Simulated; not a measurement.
# TeRu: a trial structure relaxed

Aim: relax a trial structure of TeRu and see where it ends.

Computed with an electronic-structure code (DFT PBE, scalar-relativistic, plane waves, PAW, unless a step's input says otherwise).

## Step 1: The system as given

Symmetry: P4/mmm, No. 123, tetragonal system. The conventional cell has a = 2.925 Å, b = 2.925 Å, c = 6.136 Å, α = 90.00°, β = 90.00°, γ = 90.00°. Te (site symmetry 4/mmm) has 4 Ru at 2.07 Å as nearest neighbours. Ru (site symmetry 4/mmm) has 4 Te at 2.07 Å as nearest neighbours.

Coordinates:

```cif
data_structure
_symmetry_space_group_name_H-M 'P4/mmm'
_symmetry_Int_Tables_number 123
_cell_length_a 2.9250
_cell_length_b 2.9250
_cell_length_c 6.1362
_cell_angle_alpha 90.000
_cell_angle_beta 90.000
_cell_angle_gamma 90.000
_cell_volume 52.50
loop_
_atom_site_label
_atom_site_type_symbol
_atom_site_symmetry_multiplicity
_atom_site_Wyckoff_symbol
_atom_site_fract_x
_atom_site_fract_y
_atom_site_fract_z
_atom_site_occupancy
Te1 Te 1 c 0.50000 0.50000 0.00000 1
Ru1 Ru 1 a 0.00000 0.00000 0.00000 1
```

The cell is invented: random cell by space group and Wyckoff sites (P4/mmm, No. 123). The dimensions are guesses.

## Step 2: Probe: one point on a coarse mesh

Input file input.yaml:

```yaml
crystal:
  lattice:
    - [2.92501332, 0.0, 0.0]
    - [0.0, 2.92501332, 0.0]
    - [0.0, 0.0, 6.13622963]
  atoms:
    - { symbol: Te, position: [0.5, 0.5, 0.0] }
    - { symbol: Ru, position: [0.0, 0.0, 0.0] }
basis:
  ecutwfc: 420
kpoints:
  mp_grid: { grid: [6, 6, 4] }
hamiltonian:
  xc: pbe
scf:
  occupations: { method: gaussian, width: 0.1 }
  lower_state_search: "off"
output:
  forces: true
  stress: true
  eigenvalues: true
```

On the command line:

```console
$ dft run input.yaml --threads 1 --pin off --max-ram 2560MiB --backend cpu --events-out ev --progress --plain --runs-dir out
```

The log of the run (excerpt; [...] marks lines left out):

```text
Warning: RAYON_NUM_THREADS=1 ignored (pool sized by the plan → 1); use --threads N
[...]
Pseudopotentials: kind: paw
Pseudopotential: Te, paw, valence charge 16, recommended cutoff 420 eV (normal), Te.paw
Pseudopotential: Ru, paw, valence charge 16, recommended cutoff 420 eV (normal), Ru.paw
Functional definition: PBE
[...]
Crystal: 2 atoms, lattice volume = 52.500 Å³
Basis set: ecut = 420 eV, 1017 PW (Γ), exchange–correlation on 40×40×90 points (8 copies of the dense FFT grid, shifted against one another)
Bands: 20, of which v1, the nominal top of the filled ones, is band 16 counted from 1 (15 counted from 0)
Symmetry: 16 space group operations
Space group: P4/mmm (ITA 123), of the structure as read, at distance tolerance 3.7e-5 Å
[...]
SCF converged after 8 iterations
Free energy (F): -12844.986837 eV
[...]
E sigma→0 (E₀):  -12844.978842 eV
Entropy (-TS):   -0.015989 eV (-7.994 meV/atom)
Fermi energy:    11.405653 eV
[...]
--- Forces (eV/Å), atoms counted from 1 ---
  atom   1  Te    -0.00000000     0.00000000     0.00000000
  atom   2  Ru    -0.00000000     0.00000000     0.00000000
[...]
--- Stress (GPa, compression-positive) ---
      196.570523       0.000000       0.000000
        0.000000     196.570523       0.000000
        0.000000       0.000000      -0.205305
  P = ⅓ Tr σ = 130.9786 GPa (1309.786 kbar)
--- Band table (eV; the first three rows and the last of 30) ---
  k-point 0: bands = ["-61.4712", "-32.4146", "-32.4146", "-30.8540", "-28.5756", "-28.3833", "-27.9712", "-27.8800", "-27.8800", "-5.6880", "3.9216", "5.4262", "8.1881", "8.2305", "9.2364", "9.2364", "12.8581", "12.8581", "15.0731", "19.4566"]
[...]
```

Run time: 2.2 s. Hardware: 1 thread of Arm Neoverse V1, shared host; peak memory 0.32 GiB.

From the probe: pressure 131.0 GPa, largest force 0.00 eV/Å, gap on this mesh none (metal). A cheap, loose relaxation comes first.

(Part 1 of 3 ends here.)
